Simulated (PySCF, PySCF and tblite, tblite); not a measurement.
# C₅H₅FO: telling isomers apart by computed NMR

Aim: see whether computed shieldings tell isomers of C₅H₅FO apart.

Programs: PySCF 2.14.0 with density-fitted response routines of our own, and tblite 0.8.0. All values are computed, except where a source is named. Atoms count from 0 throughout.

### 1 The starting structure

12 atoms, charge 0, multiplicity 1; geometry from: MMFF94s geometry. This is the first candidate.

Bonds of the start (Å): C0–C1 1.49, C0–H7 1.12, C0–H8 1.12, C0–H9 1.11, C1–C2 1.42, C1–C5 1.36, C2–C3 1.36, C2–H10 1.07, C3–H11 1.07, C3–O4 1.35, C5–F6 1.33, O4–C5 1.34.

### 2 GFN2-xTB relaxation, isomer A, conformer 1

The job: settings as JSON, then the geometry in Å.

```
{"job": {"xc": "GFN2-xTB", "basis": "xTB", "kind": "relax"}, "charge": 0, "multiplicity": 1}
C     -1.744400    -0.131500    -0.150000
C     -0.270800     0.039300    -0.017000
C      0.740400    -0.961500    -0.095200
C      1.931200    -0.337500     0.095100
O      1.748100     0.985900     0.289300
C      0.427100     1.183200     0.218400
F      0.003200     2.434300     0.380500
H     -2.232600    -0.037100     0.850700
H     -2.162500     0.655800    -0.821200
H     -1.963100    -1.138000    -0.569600
H      0.581000    -2.005000    -0.273000
H      2.939800    -0.696300     0.115800
```

On the command line:

```
OMP_NUM_THREADS=1 python ens_run.py task.json out
```

This one command runs the whole study; its stages follow in the order run.

Output:

```text
step      E/eV     max force
  0    -599.70159    0.866
  1    -599.72723    0.445
  2    -599.73658    0.261
  3    -599.73772    0.164
  4    -599.73831    0.064
  5    -599.73838    0.028
  6    -599.73842    0.022
  7    -599.73845    0.014
  8    -599.73846    0.010
  9    -599.73848    0.012
 10    -599.73849    0.011
 11    -599.73850    0.009
 12    -599.73850    0.010
 13    -599.73852    0.013
 14    -599.73853    0.022
 15    -599.73858    0.031
 16    -599.73865    0.037
 17    -599.73876    0.033
 18    -599.73889    0.047
 19    -599.73904    0.054
 20    -599.73926    0.069
 21    -599.73965    0.110
 22    -599.74031    0.145
 23    -599.74129    0.137
 24    -599.73502    0.433
 25    -599.74321    0.072
 26    -599.74399    0.064
 27    -599.73758    0.486
 28    -599.74507    0.040
 29    -599.74563    0.035
 30    -599.74209    0.377
 31    -599.74633    0.030
 32    -599.74676    0.044
 33    -599.74371    0.357
 34    -599.74745    0.047
 35    -599.74788    0.055
 36    -599.74546    0.345
 37    -599.74875    0.051
 38    -599.74923    0.057
 39    -599.74867    0.258
 40    -599.75026    0.050
 41    -599.75067    0.053
 42    -599.75100    0.164
 43    -599.75161    0.044
 44    -599.75189    0.038
 45    -599.75238    0.082
 46    -599.75266    0.024
 47    -599.75287    0.022
 48    -599.75302    0.036
 49    -599.75316    0.024
 50    -599.75332    0.023
 51    -599.75345    0.021
 52    -599.75350    0.017
 53    -599.75354    0.033
 54    -599.75359    0.021
 55    -599.75365    0.010
 56    -599.75366    0.011
 57    -599.75367    0.007
 58    -599.75368    0.005
 59    -599.75368    0.004
 60    -599.75369    0.005
 61    -599.75369    0.005
 62    -599.75370    0.005
 63    -599.75370    0.004
```

Gain 0.052 eV; displacement 0.38 Å root mean square.

### 3 Shieldings, isomer A, conformer 1: KT3/pcSseg-1 in water

The job: settings as JSON, then the geometry in Å.

```
{"job": {"xc": "KT3", "basis": "pcSseg-1", "solvent": "water", "kind": "nmr", "pop": true}, "charge": 0, "multiplicity": 1}
C     -1.744717    -0.130122    -0.136180
C     -0.271413     0.042491    -0.018969
C      0.728191    -0.972992     0.047085
C      1.924977    -0.341473     0.149076
O      1.758193     0.998691     0.152188
C      0.439039     1.199026     0.050720
F      0.028850     2.464918     0.033057
H     -2.125813    -0.701560     0.708797
H     -2.235923     0.838994    -0.158461
H     -1.989497    -0.672800    -1.047961
H      0.556024    -2.029079     0.020270
H      2.929540    -0.704766     0.224057
```

Output:

```text
coarse grid: 10704 points
cycle   1  E = -373.6831205721  dE =  1.190e+00  |g| = 7.921e-01  |ddm| = 3.372e+00
cycle   2  E = -373.4918059471  dE =  1.913e-01  |g| = 1.277e+00  |ddm| = 1.519e+00
cycle   3  E = -373.7990153938  dE = -3.072e-01  |g| = 1.421e-01  |ddm| = 9.838e-01
cycle   4  E = -373.8034717446  dE = -4.456e-03  |g| = 5.306e-02  |ddm| = 1.763e-01
cycle   5  E = -373.8040748166  dE = -6.031e-04  |g| = 2.244e-02  |ddm| = 6.095e-02
cycle   6  E = -373.8041952102  dE = -1.204e-04  |g| = 4.080e-03  |ddm| = 2.094e-02
cycle   7  E = -373.8041989821  dE = -3.772e-06  |g| = 8.750e-04  |ddm| = 3.594e-03
final grid: 105712 points
cycle   8  E = -373.8746307563  dE = -1.518e-04  |g| = 2.910e-02  |ddm| = 7.952e-02
cycle   9  E = -373.8742684266  dE =  3.623e-04  |g| = 5.552e-02  |ddm| = 6.273e-02
cycle  10  E = -373.8747556532  dE = -4.872e-04  |g| = 3.575e-03  |ddm| = 4.326e-02
cycle  11  E = -373.8747582997  dE = -2.647e-06  |g| = 8.366e-04  |ddm| = 3.148e-03
cycle  12  E = -373.8747584195  dE = -1.198e-07  |g| = 2.825e-04  |ddm| = 9.117e-04
cycle  13  E = -373.8747584384  dE = -1.892e-08  |g| = 6.602e-05  |ddm| = 2.735e-04
cycle  14  E = -373.8747584394  dE = -1.003e-09  |g| = 1.778e-05  |ddm| = 6.396e-05
cycle  15  E = -373.8747584395  dE = -6.924e-11  |g| = 6.390e-06  |ddm| = 1.999e-05
converged SCF energy = -373.8747584395

GIAO shielding tensors (ppm)
atom      isotropic    diamagn.    paramagn.     s11        s22        s33       span
  0 C      174.569     245.124     -70.555    162.035    174.548    187.125     25.090
  1 C       93.008     261.701    -168.694     52.163     68.243    158.617    106.454
  2 C       74.531     249.106    -174.575     -2.314     74.859    151.049    153.363
  3 C       59.340     252.942    -193.602     -7.623     72.936    112.706    120.329
  4 O       64.458     399.874    -335.416    -47.576     31.357    209.593    257.169
  5 C       29.490     253.277    -223.787    -20.601     51.557     57.514     78.115
  6 F      294.135     474.711    -180.575    213.603    321.142    347.661    134.057
  7 H       29.515      28.299       1.216     24.898     27.387     36.260     11.362
  8 H       29.505      28.833       0.672     24.385     29.266     34.863     10.478
  9 H       29.515      28.298       1.217     24.909     27.369     36.266     11.357
 10 H       25.164      33.106      -7.942     23.332     25.578     26.583      3.252
 11 H       24.665      30.222      -5.557     21.638     24.899     27.458      5.820
```

It took 10 s on 1 thread of Arm Neoverse V2, shared host.

In short: HOMO -5.34 eV, LUMO -0.46 eV; dipole 2.14 D.

### 4 Single-point energy, isomer A, conformer 1: PBE0/def2-SVP in water

Changed since step 3:

```diff
@@ -1,2 +1,2 @@
-{"job": {"xc": "KT3", "basis": "pcSseg-1", "solvent": "water", "kind": "nmr", "pop": true}, "charge": 0, "multiplicity": 1}
+{"job": {"xc": "PBE0", "basis": "def2-SVP", "solvent": "water", "kind": "sp"}, "charge": 0, "multiplicity": 1}
 C     -1.744717    -0.130122    -0.136180
```

Output:

```text
coarse grid: 10704 points
cycle   1  E = -367.7743766734  dE =  1.317e+00  |g| = 6.082e-01  |ddm| = 3.897e+00
cycle   2  E = -367.7207152477  dE =  5.366e-02  |g| = 8.083e-01  |ddm| = 1.132e+00
cycle   3  E = -367.8489837923  dE = -1.283e-01  |g| = 5.820e-02  |ddm| = 6.720e-01
cycle   4  E = -367.8496597580  dE = -6.760e-04  |g| = 2.790e-02  |ddm| = 8.315e-02
cycle   5  E = -367.8498232623  dE = -1.635e-04  |g| = 8.051e-03  |ddm| = 2.867e-02
cycle   6  E = -367.8498357690  dE = -1.251e-05  |g| = 2.595e-03  |ddm| = 8.205e-03
cycle   7  E = -367.8498371744  dE = -1.405e-06  |g| = 6.787e-04  |ddm| = 2.612e-03
final grid: 105712 points
cycle   8  E = -367.9060270668  dE = -1.931e-05  |g| = 1.004e-02  |ddm| = 2.998e-02
cycle   9  E = -367.9060001210  dE =  2.695e-05  |g| = 1.547e-02  |ddm| = 2.005e-02
cycle  10  E = -367.9060477602  dE = -4.764e-05  |g| = 1.497e-03  |ddm| = 1.263e-02
cycle  11  E = -367.9060482752  dE = -5.150e-07  |g| = 2.211e-04  |ddm| = 1.411e-03
cycle  12  E = -367.9060482839  dE = -8.684e-09  |g| = 7.944e-05  |ddm| = 2.696e-04
cycle  13  E = -367.9060482852  dE = -1.275e-09  |g| = 1.336e-05  |ddm| = 7.634e-05
cycle  14  E = -367.9060482852  dE = -3.968e-11  |g| = 4.340e-06  |ddm| = 1.692e-05
converged SCF energy = -367.9060482852
```

It took 4.3 s on 1 thread of Arm Neoverse V2, shared host.

This run: HOMO -6.39 eV, LUMO 0.57 eV; dipole 2.24 D.

### 5 The ensemble, isomer A: properties at KT3/pcSseg-1 in water

The job: settings as JSON, then the geometry in Å.

```
{"job": {"study": "conf", "smiles": "Cc1ccoc1F", "search": {"seed": 9350, "n_embed": 45, "ff_keep": 10, "window": 2.5, "nmax": 6, "temps": [250, 298.15, 350], "t_ref": 298.15, "order": 0.001}, "level": {"nmr": {"xc": "KT3", "basis": "pcSseg-1", "solvent": "water"}, "sp": {"xc": "PBE0", "basis": "def2-SVP", "solvent": "water"}}, "kind": "conf"}, "charge": 0, "multiplicity": 1}
C     -1.744717    -0.130122    -0.136180
C     -0.271413     0.042491    -0.018969
C      0.728191    -0.972992     0.047085
C      1.924977    -0.341473     0.149076
O      1.758193     0.998691     0.152188
C      0.439039     1.199026     0.050720
F      0.028850     2.464918     0.033057
H     -2.125813    -0.701560     0.708797
H     -2.235923     0.838994    -0.158461
H     -1.989497    -0.672800    -1.047961
H      0.556024    -2.029079     0.020270
H      2.929540    -0.704766     0.224057
```

Output:

```text
conformer  sym    E(xTB)   E(DFT)   G(298.15 K)  weight  dipole/D
    1     Cs      0.000    0.000    0.000   1.0000    2.243

mean shielding (ppm) by class
class atoms           250 K   298.15 K      350 K
  0 C  0            174.569    174.569    174.569
  1 C  1             93.007     93.007     93.007
  2 C  2             74.531     74.531     74.531
  3 C  3              59.34      59.34      59.34
  4 O  4             64.458     64.458     64.458
  5 C  5              29.49      29.49      29.49
  6 F  6            294.135    294.135    294.135
  7 H  7,8,9         29.512     29.512     29.512
  8 H  10            25.164     25.164     25.164
  9 H  11            24.665     24.665     24.665
```

The search (ETKDG and KDG, MMFF94s, GFN2-xTB) embedded 45 structures, kept 1 distinct ones after the force field and 1 after xTB; 1 was carried on (window 2.5 kcal/mol at the search's own energies). Energies: PBE0/def2-SVP in water with D3(BJ).

The conformers at 298 K:

| no. | group | mirror pair | ΔE xTB | ΔE DFT | ΔG | weight (%) | μ (D) | A, B, C (GHz) |
| --- | --- | --- | --- | --- | --- | --- | --- | --- |
| 1 | Cs | no | 0.00 | 0.00 | 0.00 | 100.0 | 2.24 | 3.70, 3.36, 1.78 |

Energies in kcal/mol. ΔG holds xTB vibrations and rotation, symmetry numbers and mirror pairs.

Shifts against references run at the same level ($^{1}$H TMS 31.74, $^{13}$C TMS 185.6 ppm of shielding), by class of atoms, at 298 K:

```
     atoms                                         environment    average
        C5                    aromatic carbon bearing fluorine      156.1
        C3                 aromatic CH next to the ring oxygen      126.2
        C2                                         aromatic CH      111.0
        C1                         substituted aromatic carbon       92.6
        C0                   methyl carbon on an aromatic ring       11.0
       H11  hydrogen on an aromatic CH next to the ring oxygen       7.07
       H10                          hydrogen on an aromatic CH       6.57
H7, H8, H9     hydrogen on a methyl carbon on an aromatic ring       2.23
        O4                                aromatic ring oxygen   64.5 (σ)
        F6                                       aryl fluorine  294.1 (σ)
```

Effective distances for nuclear Overhauser effects, ⟨r⁻⁶⟩^(−1/6) over all pairs of two classes (Å): H10···H11 2.73; H7···H10 3.24.

### 6 GFN2-xTB relaxation, isomer B, conformer 1

The job: settings as JSON, then the geometry in Å.

```
{"job": {"xc": "GFN2-xTB", "basis": "xTB", "kind": "relax"}, "charge": 0, "multiplicity": 1}
C     -1.875400    -0.272000     0.101700
C     -0.430000    -0.083000     0.007800
O      0.331700    -1.210900    -0.216000
C      1.624600    -0.803500    -0.266600
C      1.728500     0.544400    -0.042500
C      0.405300     0.993500     0.122000
F      0.036000     2.258600     0.351200
H     -2.382500     0.687700     0.298000
H     -2.269600    -0.682500    -0.832600
H     -2.142200    -0.959000     0.918500
H      2.340900    -1.600200    -0.441400
H      2.633800     1.126200    -0.026200
```

Output:

```text
step      E/eV     max force
  0    -599.69911    1.379
  1    -599.74963    0.451
  2    -599.75462    0.189
  3    -599.75650    0.141
  4    -599.75760    0.091
  5    -599.75821    0.083
  6    -599.75870    0.069
  7    -599.75930    0.077
  8    -599.75989    0.082
  9    -599.76045    0.060
 10    -599.76094    0.065
 11    -599.76132    0.050
 12    -599.76163    0.062
 13    -599.76192    0.068
 14    -599.76219    0.047
 15    -599.76237    0.033
 16    -599.76237    0.033
 17    -599.76244    0.023
 18    -599.76256    0.024
 19    -599.76260    0.019
 20    -599.76264    0.014
 21    -599.76265    0.012
 22    -599.76267    0.010
 23    -599.76268    0.009
 24    -599.76269    0.009
 25    -599.76270    0.007
 26    -599.76270    0.007
 27    -599.76271    0.007
 28    -599.76271    0.006
 29    -599.76271    0.006
 30    -599.76272    0.008
 31    -599.76272    0.009
 32    -599.76273    0.005
 33    -599.76273    0.002
```

Gain 0.064 eV; displacement 0.03 Å root mean square.

### 7 Shieldings, isomer B, conformer 1: KT3/pcSseg-1 in water

The job: settings as JSON, then the geometry in Å.

```
{"job": {"xc": "KT3", "basis": "pcSseg-1", "solvent": "water", "kind": "nmr", "pop": false}, "charge": 0, "multiplicity": 1}
C     -1.895531    -0.261401     0.104924
C     -0.419618    -0.121290     0.011406
O      0.349379    -1.207230    -0.221876
C      1.632820    -0.809509    -0.259055
C      1.735470     0.530082    -0.053714
C      0.399780     0.965763     0.120266
F      0.005640     2.226247     0.351782
H     -2.336394     0.713045     0.293966
H     -2.299110    -0.665181    -0.822621
H     -2.163058    -0.940068     0.913683
H      2.372979    -1.563014    -0.437698
H      2.618841     1.131869    -0.027090
```

Output:

```text
coarse grid: 10704 points
cycle   1  E = -373.7046326855  dE =  1.147e+00  |g| = 7.336e-01  |ddm| = 3.302e+00
cycle   2  E = -373.5552308829  dE =  1.494e-01  |g| = 1.181e+00  |ddm| = 1.598e+00
cycle   3  E = -373.7922985977  dE = -2.371e-01  |g| = 2.104e-01  |ddm| = 1.061e+00
cycle   4  E = -373.8013863684  dE = -9.088e-03  |g| = 6.337e-02  |ddm| = 1.918e-01
cycle   5  E = -373.8021613994  dE = -7.750e-04  |g| = 2.470e-02  |ddm| = 6.741e-02
cycle   6  E = -373.8023071233  dE = -1.457e-04  |g| = 4.265e-03  |ddm| = 2.481e-02
cycle   7  E = -373.8023101170  dE = -2.994e-06  |g| = 2.234e-03  |ddm| = 5.494e-03
final grid: 105712 points
cycle   8  E = -373.8746142670  dE = -1.878e-04  |g| = 2.583e-02  |ddm| = 7.876e-02
cycle   9  E = -373.8743260004  dE =  2.883e-04  |g| = 4.872e-02  |ddm| = 5.759e-02
cycle  10  E = -373.8747130145  dE = -3.870e-04  |g| = 4.168e-03  |ddm| = 4.049e-02
cycle  11  E = -373.8747168099  dE = -3.795e-06  |g| = 8.551e-04  |ddm| = 3.516e-03
cycle  12  E = -373.8747169401  dE = -1.302e-07  |g| = 1.198e-04  |ddm| = 7.116e-04
cycle  13  E = -373.8747169426  dE = -2.463e-09  |g| = 6.576e-05  |ddm| = 1.582e-04
cycle  14  E = -373.8747169437  dE = -1.065e-09  |g| = 1.213e-05  |ddm| = 5.787e-05
cycle  15  E = -373.8747169437  dE = -2.694e-11  |g| = 4.204e-06  |ddm| = 1.134e-05
converged SCF energy = -373.8747169437

GIAO shielding tensors (ppm)
atom      isotropic    diamagn.    paramagn.     s11        s22        s33       span
  0 C      172.373     246.256     -73.883    157.974    172.603    186.544     28.570
  1 C       53.255     259.813    -206.558      5.926     45.256    108.584    102.657
  2 O       63.332     398.722    -335.390    -54.543     -9.080    253.619    308.163
  3 C       53.051     250.873    -197.822    -10.629     56.171    113.610    124.239
  4 C       85.798     257.074    -171.276     18.013     81.038    158.343    140.330
  5 C       34.349     251.883    -217.534     -7.100     39.735     70.413     77.513
  6 F      346.777     476.013    -129.235    291.034    322.200    427.097    136.063
  7 H       29.156      28.952       0.203     24.446     28.993     34.028      9.582
  8 H       29.300      27.861       1.440     24.972     26.979     35.950     10.977
  9 H       29.301      27.868       1.433     24.974     26.975     35.952     10.978
 10 H       24.385      30.441      -6.056     21.517     24.796     26.841      5.324
 11 H       25.238      31.488      -6.250     23.578     25.552     26.585      3.007
```

Run time: 8.6 s. Hardware: 1 thread of Arm Neoverse V2, shared host.

In short: HOMO -5.36 eV, LUMO -0.64 eV; dipole 1.01 D.

### 8 Single-point energy, isomer B, conformer 1: PBE0/def2-SVP in water

Changed since step 7:

```diff
@@ -1,2 +1,2 @@
-{"job": {"xc": "KT3", "basis": "pcSseg-1", "solvent": "water", "kind": "nmr", "pop": false}, "charge": 0, "multiplicity": 1}
+{"job": {"xc": "PBE0", "basis": "def2-SVP", "solvent": "water", "kind": "sp"}, "charge": 0, "multiplicity": 1}
 C     -1.895531    -0.261401     0.104924
```

Output:

```text
coarse grid: 10704 points
cycle   1  E = -367.7944327627  dE =  1.272e+00  |g| = 5.354e-01  |ddm| = 3.939e+00
cycle   2  E = -367.7665884856  dE =  2.784e-02  |g| = 6.770e-01  |ddm| = 9.672e-01
cycle   3  E = -367.8461352157  dE = -7.955e-02  |g| = 9.274e-02  |ddm| = 5.449e-01
cycle   4  E = -367.8476306185  dE = -1.495e-03  |g| = 3.817e-02  |ddm| = 9.776e-02
cycle   5  E = -367.8479456256  dE = -3.150e-04  |g| = 8.844e-03  |ddm| = 3.829e-02
cycle   6  E = -367.8479622859  dE = -1.666e-05  |g| = 2.595e-03  |ddm| = 1.055e-02
cycle   7  E = -367.8479637024  dE = -1.416e-06  |g| = 6.377e-04  |ddm| = 2.898e-03
final grid: 105712 points
cycle   8  E = -367.9054790111  dE = -2.142e-05  |g| = 1.006e-02  |ddm| = 3.459e-02
cycle   9  E = -367.9054567813  dE =  2.223e-05  |g| = 1.501e-02  |ddm| = 1.812e-02
cycle  10  E = -367.9054992688  dE = -4.249e-05  |g| = 1.427e-03  |ddm| = 1.080e-02
cycle  11  E = -367.9054997289  dE = -4.601e-07  |g| = 2.403e-04  |ddm| = 1.390e-03
cycle  12  E = -367.9054997402  dE = -1.136e-08  |g| = 8.807e-05  |ddm| = 3.435e-04
cycle  13  E = -367.9054997418  dE = -1.616e-09  |g| = 1.843e-05  |ddm| = 9.108e-05
cycle  14  E = -367.9054997419  dE = -7.253e-11  |g| = 6.563e-06  |ddm| = 2.449e-05
converged SCF energy = -367.9054997419
```

Run time: 4.2 s. Hardware: 1 thread of Arm Neoverse V2, shared host.

Key values: HOMO -6.39 eV, LUMO 0.38 eV; dipole 1.07 D.

### 9 The ensemble, isomer B: properties at KT3/pcSseg-1 in water

The job: settings as JSON, then the geometry in Å.

```
{"job": {"study": "conf", "smiles": "Cc1occc1F", "search": {"seed": 9350, "n_embed": 45, "ff_keep": 10, "window": 2.5, "nmax": 6, "temps": [250, 298.15, 350], "t_ref": 298.15, "order": 0.001}, "level": {"nmr": {"xc": "KT3", "basis": "pcSseg-1", "solvent": "water"}, "sp": {"xc": "PBE0", "basis": "def2-SVP", "solvent": "water"}}, "kind": "conf"}, "charge": 0, "multiplicity": 1}
C     -1.895531    -0.261401     0.104924
C     -0.419618    -0.121290     0.011406
O      0.349379    -1.207230    -0.221876
C      1.632820    -0.809509    -0.259055
C      1.735470     0.530082    -0.053714
C      0.399780     0.965763     0.120266
F      0.005640     2.226247     0.351782
H     -2.336394     0.713045     0.293966
H     -2.299110    -0.665181    -0.822621
H     -2.163058    -0.940068     0.913683
H      2.372979    -1.563014    -0.437698
H      2.618841     1.131869    -0.027090
```

Output:

```text
conformer  sym    E(xTB)   E(DFT)   G(298.15 K)  weight  dipole/D
    1     Cs      0.000    0.000    0.000   1.0000    1.073

mean shielding (ppm) by class
class atoms           250 K   298.15 K      350 K
  0 C  0            172.374    172.374    172.374
  1 C  1             53.255     53.255     53.255
  2 O  2             63.332     63.332     63.332
  3 C  3             53.051     53.051     53.051
  4 C  4             85.798     85.798     85.798
  5 C  5             34.349     34.349     34.349
  6 F  6            346.777    346.777    346.777
  7 H  7,8,9         29.252     29.252     29.252
  8 H  10            24.385     24.385     24.385
  9 H  11            25.238     25.238     25.238
```

The search (ETKDG and KDG, MMFF94s, GFN2-xTB) embedded 45 structures, kept 1 distinct ones after the force field and 1 after xTB; 1 was carried on (window 2.5 kcal/mol at the search's own energies). Energies: PBE0/def2-SVP in water with D3(BJ).

Conformer by conformer (298 K):

```csv
no.,group,mirror pair,ΔE xTB,ΔE DFT,ΔG,weight (%),μ (D),"A, B, C (GHz)"
1,Cs,no,0.00,0.00,0.00,100.0,1.07,"3.66, 3.36, 1.77"
```

Energies in kcal/mol. ΔG holds xTB vibrations and rotation, symmetry numbers and mirror pairs.

Shifts against references run at the same level ($^{1}$H TMS 31.74, $^{13}$C TMS 185.6 ppm of shielding), by class of atoms, at 298 K:

| atoms | environment | average |
| --- | --- | --- |
| C5 | aromatic carbon bearing fluorine | 151.2 |
| C3 | aromatic CH next to the ring oxygen | 132.5 |
| C1 | substituted aromatic carbon next to the ring oxygen | 132.3 |
| C4 | aromatic CH | 99.8 |
| C0 | methyl carbon on an aromatic ring | 13.2 |
| H10 | hydrogen on an aromatic CH next to the ring oxygen | 7.35 |
| H11 | hydrogen on an aromatic CH | 6.50 |
| H7, H8, H9 | hydrogen on a methyl carbon on an aromatic ring | 2.49 |
| O2 | aromatic ring oxygen | 63.3 (σ) |
| F6 | aryl fluorine | 346.8 (σ) |

Effective distances for nuclear Overhauser effects, ⟨r⁻⁶⟩^(−1/6) over all pairs of two classes (Å): H10···H11 2.74.

[end of part 1 of 3]
